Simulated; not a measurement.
# Cs3N2: one candidate structure, part 3 of 3

Where does Cs3N2 go from the start given, anti-La2O3 type (P321, No. 150)?

DFT PBE, scalar-relativistic, plane waves, PAW. Earlier steps stand in the parts before.

**5. The relaxation**

Contents of input.yaml:

```yaml
crystal:
  lattice:
    - [8.2079831738, 0.0, 0.0]
    - [-4.1039915869, 7.1083219424, 0.0]
    - [0.0, 0.0, 3.9643758119]
  atoms:
    - { symbol: Cs, position: [0.4613224805, 0.4613224805, 0.0] }
    - { symbol: Cs, position: [0.5386775195, 0.0, 0.0] }
    - { symbol: Cs, position: [0.0, 0.5386775195, 0.0] }
    - { symbol: "N", position: [0.3333333333, 0.6666666667, 0.5], spin: 1.55 }
    - { symbol: "N", position: [0.6666666667, 0.3333333333, 0.5], spin: 1.55 }
basis:
  ecutwfc: 420
kpoints:
  mp_grid: { grid: [6, 6, 10] }
hamiltonian:
  xc: pbe
scf:
  occupations: { method: gaussian, width: 0.1 }
output:
  forces: true
  stress: true
  eigenvalues: true
  populations: true
magnetization:
  spin_polarized: true
relax:
  adjacent_minimum: "off"
  f_tol: 0.01
  max_steps: 80
  cell: { stress_tol: 0.05 }
```

Launch:

```
dft run input.yaml --threads 1 --pin off --max-ram 2560MiB --backend cpu --events-out ev --progress --plain --runs-dir out
```

The log of the run:

```text
Warning: RAYON_NUM_THREADS=1 ignored (pool sized by the plan → 1); use --threads N
Engine: dft, aarch64-unknown-linux-gnu
Pseudopotentials: kind: paw
Pseudopotential: Cs, paw, valence charge 9, recommended cutoff 420 eV (normal), Cs.paw
Pseudopotential: N, paw, valence charge 5, recommended cutoff 420 eV (normal), N.paw
Functional definition: PBE
  parameter kappa = 0.804
  parameter beta = 0.06672455060314922
  exchange = pbe_x(kappa = kappa, mu = beta*pi^2/3)
  correlation = pbe_c(beta = beta)
Crystal: 5 atoms, lattice volume = 231.301 Å³
Basis set: ecut = 420 eV, 4507 PW (Γ), exchange–correlation on 120×120×54 points (8 copies of the dense FFT grid, shifted against one another)
Bands: 26, of which v1, the nominal top of the filled ones, is band 19 counted from 1 (18 counted from 0)
Symmetry: 12 space group operations
Space group: P-62m (ITA 189), of the structure as read, at distance tolerance 6.1e-5 Å
Magnetic group: BNS 189.221 (UNI 1451), of the structure as read, at distance tolerance 6.1e-5 Å
k-points: 42 of 360 (time reversal used)
Non-local potential: Cs, projectors of the file, l = 0: 3, l = 1: 2, l = 2: 2, l = 3: 2
Non-local potential: N, projectors of the file, l = 0: 2, l = 1: 2, l = 2: 1
PAW form: soft (Blöchl's): semilocal exchange-correlation on the pseudo side does not see the compensation charge
PAW one-centre angular grid: Cs, 194 points (default); XC on 64 Gauss nodes
PAW one-centre angular grid: N, 110 points (default); XC on 64 Gauss nodes
Initial density: superposition of atomic densities (chi_scale 0.1, normalization cell, long waves kept (reshape's long-wave potential 0.06 eV rms))
Starting moments: Σ|m| = 3.1 μB on 2 of 5 sites
Initial wavefunctions: pseudopotential atomic-orbital guess
Functional: x = pbe(κ = 0.804, μ = 0.2195149727645171), c = pbe(β = 0.06672455060314922)
SCF iter   1: F=—  HF=-17776.081006 eV  |F-HF|=—  |Δ(HF+E_count)|=         —  Δρ=1.59e-2 (↑1.59e-2 ↓1.20e-2)  dr2=2.31e0  dr2_m=2.05e-2  M=3.000 μB ∫|m|=3.195 μB  β_m=0.30  ethr=3.10e-3  ⟨swp⟩=8.7  Hψ=11765  notcnv=0
preconditioner: auto → Kerker (q_TF=auto, 2.010 Å⁻¹)  [metal: Δε(μ)=0.014 eV  Ē_g=9.815 eV  σ=0.100 eV  W_gap=0.08  n_scr=32 (ndim 8)  ℏωp=13.6 eV  f_vac=0.097  D(μ)=3.15/eV (n_scr^D=12)]
spin=Collinear: Kerker preconditioning applied to the charge; magnetization (m = ρ↑ − ρ↓) channel mixes plain (no charge-response kernel on spin).
SCF iter   2: F=—  HF=-17775.777983 eV  |F-HF|=—  |Δ(HF+E_count)|=   3.03e-1  Δρ=7.46e-3 (↑7.46e-3 ↓6.58e-3)  dr2=1.10e0  dr2_m=9.44e-3  M=3.000 μB ∫|m|=3.155 μB  β_m=0.30  ethr=3.10e-3  ⟨swp⟩=2.0  Hψ=3524  notcnv=0  defer=62
SCF iter   3: F=—  HF=-17775.669247 eV  |F-HF|=—  |Δ(HF+E_count)|=   1.09e-1  Δρ=4.23e-3 (↑3.75e-3 ↓4.23e-3)  dr2=7.57e-1  dr2_m=7.29e-3  M=3.000 μB ∫|m|=3.143 μB  β_m=0.30  ethr=2.98e-3  ⟨swp⟩=1.7  Hψ=2318  notcnv=0  defer=73
SCF iter   4: F=—  HF=-17775.423364 eV  |F-HF|=—  |Δ(HF+E_count)|=   2.46e-1  Δρ=4.54e-3 (↑4.54e-3 ↓2.96e-3)  dr2=2.25e-1  dr2_m=1.06e-2  M=3.000 μB ∫|m|=3.171 μB  β_m=1.00  ethr=2.05e-3  ⟨swp⟩=3.4  Hψ=4470  notcnv=0  defer=130
SCF iter   5: F=—  HF=-17775.424862 eV  |F-HF|=—  |Δ(HF+E_count)|=   1.50e-3  Δρ=2.70e-3 (↑2.70e-3 ↓2.56e-3)  dr2=1.21e-1  dr2_m=5.33e-3  M=3.002 μB ∫|m|=3.217 μB  β_m=1.00  ethr=6.07e-4  ⟨swp⟩=2.0  Hψ=2617  notcnv=0  defer=146
SCF iter   6: F=—  HF=-17775.448631 eV  |F-HF|=—  |Δ(HF+E_count)|=   2.38e-2  Δρ=1.84e-3 (↑1.30e-3 ↓1.84e-3)  dr2=4.93e-2  dr2_m=2.01e-3  M=3.003 μB ∫|m|=3.228 μB  β_m=1.00  ethr=3.28e-4  ⟨swp⟩=2.6  Hψ=3315  notcnv=0  defer=148
SCF iter   7: F=—  HF=-17775.465293 eV  |F-HF|=—  |Δ(HF+E_count)|=   1.67e-2  Δρ=1.36e-3 (↑1.07e-3 ↓1.36e-3)  dr2=1.59e-2  dr2_m=6.65e-4  M=3.010 μB ∫|m|=3.248 μB  β_m=1.00  ethr=1.33e-4  ⟨swp⟩=2.6  Hψ=3944  notcnv=0  defer=147
SCF iter   8: F=—  HF=-17775.479147 eV  |F-HF|=—  |Δ(HF+E_count)|=   1.39e-2  Δρ=9.97e-4 (↑5.32e-4 ↓9.97e-4)  dr2=8.98e-3  dr2_m=2.81e-4  M=3.002 μB ∫|m|=3.221 μB  β_m=0.30  ethr=4.30e-5  ⟨swp⟩=2.7  Hψ=3869  notcnv=0  defer=138
SCF iter   9: F=—  HF=-17775.490898 eV  |F-HF|=—  |Δ(HF+E_count)|=   1.18e-2  Δρ=8.27e-4 (↑8.27e-4 ↓3.55e-4)  dr2=1.53e-3  dr2_m=2.72e-4  M=3.002 μB ∫|m|=3.210 μB  β_m=0.30  ethr=2.43e-5  ⟨swp⟩=2.4  Hψ=3878  notcnv=0  defer=139
Mixer restart at iter 9: flushing history
spin-set hold released at iteration 9 (site moments contracting): the magnetisation degrees of freedom join the quasi-Newton model from the next iteration; the mixer history was flushed
SCF iter  10: F=—  HF=-17775.492430 eV  |F-HF|=—  |Δ(HF+E_count)|=   1.53e-3  Δρ=5.89e-4 (↑5.89e-4 ↓2.90e-4)  dr2=9.18e-4  dr2_m=2.11e-4  M=3.002 μB ∫|m|=3.210 μB  β_m=0.65  ethr=4.13e-6  ⟨swp⟩=1.8  Hψ=2219  notcnv=0  defer=139
SCF iter  11: F=—  HF=-17775.495585 eV  |F-HF|=—  |Δ(HF+E_count)|=   3.16e-3  Δρ=2.77e-4 (↑1.41e-4 ↓2.77e-4)  dr2=2.93e-4  dr2_m=6.24e-5  M=3.001 μB ∫|m|=3.205 μB  β_m=0.82  ethr=2.48e-6  ⟨swp⟩=2.2  Hψ=3773  notcnv=0  defer=139
SCF iter  12: F=—  HF=-17775.496748 eV  |F-HF|=—  |Δ(HF+E_count)|=   1.16e-3  Δρ=1.51e-4 (↑5.79e-5 ↓1.51e-4)  dr2=1.33e-4  dr2_m=1.02e-5  M=3.001 μB ∫|m|=3.202 μB  β_m=0.91  ethr=7.91e-7  ⟨swp⟩=2.1  Hψ=3832  notcnv=0  defer=139
SCF iter  13: F=—  HF=-17775.497304 eV  |F-HF|=—  |Δ(HF+E_count)|=   5.55e-4  Δρ=5.47e-5 (↑3.15e-5 ↓5.47e-5)  dr2=2.55e-5  dr2_m=1.04e-6  M=3.001 μB ∫|m|=3.200 μB  β_m=0.96  ethr=3.61e-7  ⟨swp⟩=2.3  Hψ=3814  notcnv=0  defer=140
SCF iter  14: F=—  HF=-17775.497479 eV  |F-HF|=—  |Δ(HF+E_count)|=   1.76e-4  Δρ=2.32e-5 (↑1.82e-5 ↓2.32e-5)  dr2=1.42e-5  dr2_m=8.82e-8  M=3.000 μB ∫|m|=3.199 μB  β_m=0.98  ethr=6.89e-8  ⟨swp⟩=2.1  Hψ=3661  notcnv=0  defer=142
SCF iter  15: F=—  HF=-17775.497500 eV  |F-HF|=—  |Δ(HF+E_count)|=   2.09e-5  Δρ=9.90e-6 (↑9.73e-6 ↓9.90e-6)  dr2=6.53e-6  dr2_m=7.82e-9  M=3.000 μB ∫|m|=3.199 μB  β_m=0.99  ethr=3.84e-8  ⟨swp⟩=2.2  Hψ=3002  notcnv=0  defer=142
SCF iter  16: F=—  HF=-17775.497511 eV  |F-HF|=—  |Δ(HF+E_count)|=   1.13e-5  Δρ=1.14e-5 (↑4.39e-6 ↓1.14e-5)  dr2=2.12e-6  dr2_m=5.26e-8  M=3.000 μB ∫|m|=3.199 μB  β_m=0.99  ethr=1.76e-8  ⟨swp⟩=2.4  Hψ=3192  notcnv=0  defer=142
SCF iter  17: F=—  HF=-17775.497515 eV  |F-HF|=—  |Δ(HF+E_count)|=   3.14e-6  Δρ=4.83e-6 (↑3.10e-6 ↓4.83e-6)  dr2=1.77e-7  dr2_m=1.18e-8  M=3.000 μB ∫|m|=3.199 μB  β_m=1.00  ethr=5.72e-9  ⟨swp⟩=2.3  Hψ=3231  notcnv=0  defer=142
iter 18 did not close the SCF: its close was put off until two iterations running show no level that it waits for move by more than its bar (scf_convergence_deferred on its scf_iter line)
SCF iter  18: F=-17775.497514 eV  HF=-17775.497514 eV  |F-HF|=1.71e-8  |Δ(HF+E_count)|=   1.16e-7  Δρ=1.30e-6 (↑7.26e-7 ↓1.30e-6)  dr2=1.37e-8  dr2_m=1.16e-9  M=3.000 μB ∫|m|=3.199 μB  β_m=1.00  ethr=2.70e-10  ⟨swp⟩=12.3  Hψ=11296  notcnv=0
iter 19 did not close the SCF: its close was put off until two iterations running show no level that it waits for move by more than its bar (scf_convergence_deferred on its scf_iter line)
SCF iter  19: F=-17775.497514 eV  HF=-17775.497514 eV  |F-HF|=9.43e-9  |Δ(HF+E_count)|=   1.16e-8  Δρ=2.79e-7 (↑2.78e-7 ↓2.79e-7)  dr2=1.15e-9  dr2_m=3.57e-11  M=3.000 μB ∫|m|=3.199 μB  β_m=1.00  ethr=3.71e-11  ⟨swp⟩=3.0  Hψ=7576  notcnv=0
SCF iter  20: F=-17775.497514 eV  HF=-17775.497514 eV  |F-HF|=3.64e-10  |Δ(HF+E_count)|=   1.68e-8  Δρ=9.53e-8 (↑8.73e-8 ↓9.53e-8)  dr2=6.11e-11  dr2_m=7.92e-12  M=3.000 μB ∫|m|=3.199 μB  ethr=3.10e-12  ⟨swp⟩=1.9  Hψ=6890  notcnv=0
SCF 1 converged in 20 iterations: F = -17775.497514 eV  dr2 = 6.11e-11
relax step   1: F+E_penalty+E_count = -17775.49751445 eV  Δ(F+E_penalty+E_count) = +0.000e0 eV  max|allowed force component| = 1.717e-2 eV/Å  Δτ_max = 0.0000 Å  P = -0.081 GPa  Ω = 231.301 Å³  (20 SCF iters, dr2 threshold 1.00e-7 eV, accepted)
[... 16 lines left out ...]
relax step   2: F+E_penalty+E_count = -17775.50027650 eV  Δ(F+E_penalty+E_count) = -2.762e-3 eV  max|allowed force component| = 7.995e-3 eV/Å  Δτ_max = 0.0446 Å  P = +0.011 GPa  Ω = 230.220 Å³  energy of the carried Pulay correction = +5.341e-4 eV  (7 SCF iters, dr2 threshold 4.00e-8 eV, accepted)
[... 15 lines left out ...]
relax step   3: F+E_penalty+E_count = -17775.50095756 eV  Δ(F+E_penalty+E_count) = -6.811e-4 eV  max|allowed force component| = 4.870e-3 eV/Å  Δτ_max = 0.0455 Å  P = +0.029 GPa  Ω = 230.705 Å³  energy of the carried Pulay correction = +2.942e-4 eV  (10 SCF iters, accepted)
[... 19 lines left out ...]
relax step   4: F+E_penalty+E_count = -17775.50139634 eV  Δ(F+E_penalty+E_count) = -4.388e-4 eV  max|allowed force component| = 2.270e-3 eV/Å  Δτ_max = 0.1246 Å  P = -0.005 GPa  Ω = 233.152 Å³  energy of the carried Pulay correction = -9.079e-4 eV  (12 SCF iters, accepted)
[... 18 lines left out ...]
relax step   5: F+E_penalty+E_count = -17775.50104790 eV  Δ(F+E_penalty+E_count) = +3.484e-4 eV  max|allowed force component| = 6.857e-4 eV/Å  Δτ_max = 0.0787 Å  P = -0.037 GPa  Ω = 234.359 Å³  energy of the carried Pulay correction = -1.496e-3 eV  (11 SCF iters, accepted)
[... 11 lines left out ...]
relax step   6: F+E_penalty+E_count = -17775.50265456 eV  Δ(F+E_penalty+E_count) = -1.607e-3 eV  max|allowed force component| = 6.859e-4 eV/Å  Δτ_max = 0.0000 Å  P = -0.027 GPa  Ω = 234.359 Å³  stress off target by 2.87e-2 GPa  SCF on the basis re-selected at this cell (its energy is not comparable with the rows above)  (7 SCF iters)
basis re-selected at this cell: Δ(F+E_penalty+E_count) = -1.607e-3 eV, ΔP = +0.011 GPa vs the last step (what re-selecting the basis moved, of the pressure what is left beyond the Pulay correction that the steps carried, after the strain that the cell walked since its last selection, with what the two solves' SCF thresholds leave and, on support functions, any second-order correction that the steps lacked; it is no measure of the basis error at this ecutwfc). This SCF's stress stands 2.87e-2 GPa from its target on what of the cell is left free (relax.cell.stress_tol is 5.00e-2 GPa) and its largest allowed force component is 6.86e-4 eV/Å (relax.f_tol is 1.00e-2 eV/Å): within both
SCF converged after 7 iterations
Magnetization: 3.0004 μB (20.0002 up, 16.9998 down)
Absolute magnetization: 3.1855 μB (∫|ρ↑−ρ↓|, with the PAW one-centre terms)
Spin contamination: 0.0668 ħ² per cell (⟨S²⟩ above its minimum at these occupations)
Per-site moments (μB) at R_I (Å): [(0.03534970674799915, 1.279794661547421), (0.035349706747999025, 1.2797946615474203), (0.03534970674799888, 1.2797946615474207), (1.4159976621724562, 1.2797946615474203), (1.4159976621724562, 1.2797946615474207)]
Free energy (F): -17775.502655 eV
Harris-Foulkes:  -17775.502655 eV  (|F-HF|=8.00e-11)
Internal energy: -17775.485549 eV  (E = F + TS)
E sigma→0 (E₀):  -17775.494102 eV
Entropy (-TS):   -0.017106 eV (-3.421 meV/atom)
Fermi energy:    3.765011 eV
--- Per-component energies (eV) ---
  E_band       = -211.047316
  E_kinetic    = 676.326376
  E_local      = -1972.286459  (includes V_loc(G=0)·N_el)
  E_nonlocal   = 184.548949
  E_hartree    = 763.674324
  E_xc         = -640.762354
  E_vxc        = -528.786827  (∫ρ·V_xc dr)
  E_paw        = -15452.707708  (= ΣΔE_a)
  E_vpaw       = -98.198108  (= ΣTr[D̂ρ^β])
  E_aug_tail   = 0.000165  (compensation charges beyond the density's cutoff)
  E_ewald      = -1334.278842
  E_smearing   = -0.017106  (= −TS)
  E_closure    = -0.000000  (closes the sum)
  Σ components = -17775.502655   (vs F -17775.502655, Δ=0.00e0)
--- Forces (eV/Å), atoms counted from 1 ---
  atom   1  Cs     0.00034293     0.00059397     0.00000000
  atom   2  Cs    -0.00068585     0.00000000     0.00000000
  atom   3  Cs     0.00034293    -0.00059397     0.00000000
  atom   4  N      0.00000000     0.00000000     0.00000000
  atom   5  N     -0.00000000     0.00000000     0.00000000
  max |Σ_I F_I| component: 2.75e-17 eV/Å
--- Stress (GPa, compression-positive) ---
       -0.028652       0.000000      -0.000000
       -0.000000      -0.028652      -0.000000
       -0.000000      -0.000000      -0.022432
  P = ⅓ Tr σ = -0.0266 GPa (-0.266 kbar)
--- Band table (eV; the first three rows and the last of 84) ---
  k-point 0 ↑: bands = ["-18.4599", "-18.3377", "-18.3377", "-9.3457", "-8.8884", "-5.7419", "-5.7419", "-5.1850", "-4.9171", "-4.8053", "-4.8053", "-4.7616", "-4.5612", "-4.5612", "1.8448", "1.9540", "1.9540", "2.4241", "2.7951", "2.7951", "3.8739", "6.6432", "6.6796", "6.6796", "7.3618", "7.3618"]
  k-point 1 ↑: bands = ["-18.4491", "-18.3284", "-18.3284", "-9.3117", "-8.9143", "-5.7241", "-5.7241", "-5.1742", "-4.9986", "-4.8085", "-4.7888", "-4.7888", "-4.6830", "-4.6830", "1.9087", "2.0541", "2.0541", "2.2747", "2.7088", "2.7088", "3.9841", "6.7278", "6.7278", "6.8751", "7.3026", "7.3026"]
  k-point 2 ↑: bands = ["-18.4203", "-18.3040", "-18.3040", "-9.2176", "-8.9849", "-5.6768", "-5.6768", "-5.2127", "-5.1454", "-4.9806", "-4.9806", "-4.9188", "-4.7447", "-4.7447", "1.9278", "2.0772", "2.2929", "2.2929", "2.4868", "2.4868", "4.2882", "6.8421", "6.8421", "7.1072", "7.1072", "7.4772"]
[... 1 line left out ...]
--- Relaxed structure (5 steps of the walk, 5 accepted, 1 SCFs on fresh bases) ---
  F+E_penalty+E_count = -17775.50265456 eV   max|allowed force component| = 6.859e-4 eV/Å   (the final SCF, on the basis selected at the relaxed cell)
  cell:  # Å, volume = 234.3595 Å³
    - [8.247879596077144, 0.0, 0.0]
    - [-4.123939798038572, 7.142873257558142, 0.0]
    - [0.0, 0.0, 3.978022351795667]
  atoms:
    - { symbol: Cs, position: [0.49707324612701226, 0.4970732461270123, 0.0] }
    - { symbol: Cs, position: [0.5029267538729879, -5.856988999789822e-19, 0.0] }
    - { symbol: Cs, position: [0.0, 0.5029267538729879, 0.0] }
    - { symbol: N, position: [0.3333333333333334, 0.666666666666667, 0.5] }
    - { symbol: N, position: [0.6666666666666667, 0.3333333333333334, 0.5] }
--- Löwdin populations: 5 sites ---
  site symbol       q [e]    m [muB]
     0     Cs      8.1532    -0.0108
     1     Cs      8.1532    -0.0108
     2     Cs      8.1532    -0.0108
     3      N      6.0211     1.5522
     4      N      6.0211     1.5522
  spilling = 0.013463 (of n_electrons = 37.000000)
```

Run time: 6.4 min. Hardware: 1 thread of Arm Neoverse V2, shared host; peak memory 0.71 GiB.

Relaxation path:

```
step  energy from step 1 (eV/cell)  largest force component (eV/Å)  pressure (GPa)  volume (Å³)
   1                        0.0000                          0.0172           -0.08       231.30
   2                       -0.0028                          0.0080            0.01       230.22
   3                       -0.0034                          0.0049            0.03       230.71
   4                       -0.0039                          0.0023            0.00       233.15
   5                       -0.0035                          0.0007           -0.04       234.36
   6                       -0.0051                          0.0007           -0.03       234.36
```

Step 1 is the start. Step 6 repeats the geometry before it on a plane-wave basis chosen anew for that cell, so its energy need not be comparable with the rows above.

|  | before | after | change |
| --- | --- | --- | --- |
| a (Å) | 8.208 | 8.248 | +0.5 % |
| b (Å) | 8.208 | 8.248 | +0.5 % |
| c (Å) | 3.964 | 3.978 | +0.3 % |
| volume (Å³/atom) | 46.26 | 46.87 | +1.3 % |
| shortest distance (Å) | 3.105 | 3.103 | -0.1 % |
| space group (0.01 Å) | P-62m | P-62m | same |

Forces and stress were held to the start's 12 operations: a distortion of lower symmetry was not tested.

Per atom:

```tsv
atom	moment in the atom's sphere (μB)	Löwdin electrons
Cs1	0.04	8.15
Cs2	0.04	8.15
Cs3	0.04	8.15
N4	1.42	6.02
N5	1.42	6.02
```

The Löwdin counts miss 0.50 of the 37 electrons, which the atomic orbitals do not span, so they are no charges.

**6. Results**

What follows sums up all 3 parts. Changes of volume or cell count from the first structure of part 1.

Formation energies count from the elements, computed with the same settings in runs not shown here.

```
                          quantity                                                                       value
                              cell  a = 8.248 Å, b = 8.248 Å, c = 3.978 Å, α = 90.00°, β = 90.00°, γ = 120.00°
                       space group                                                             P-62m (No. 189)
                            volume                                                               46.87 Å³/atom
                   gap on the mesh                                                                none (metal)
formation energy from the elements                                                              +0.965 eV/atom
                    largest moment                                                                     1.42 μB
```

The structure ended in another space group than at the start: P321 to P-62m. The formation energy of +0.96 eV/atom is positive, so the elements lie lower than this structure; another structure of the compound can lie lower. Where forces pass 15 eV/Å atoms stand far too close, the PAW spheres overlap strongly and those numbers are rough.
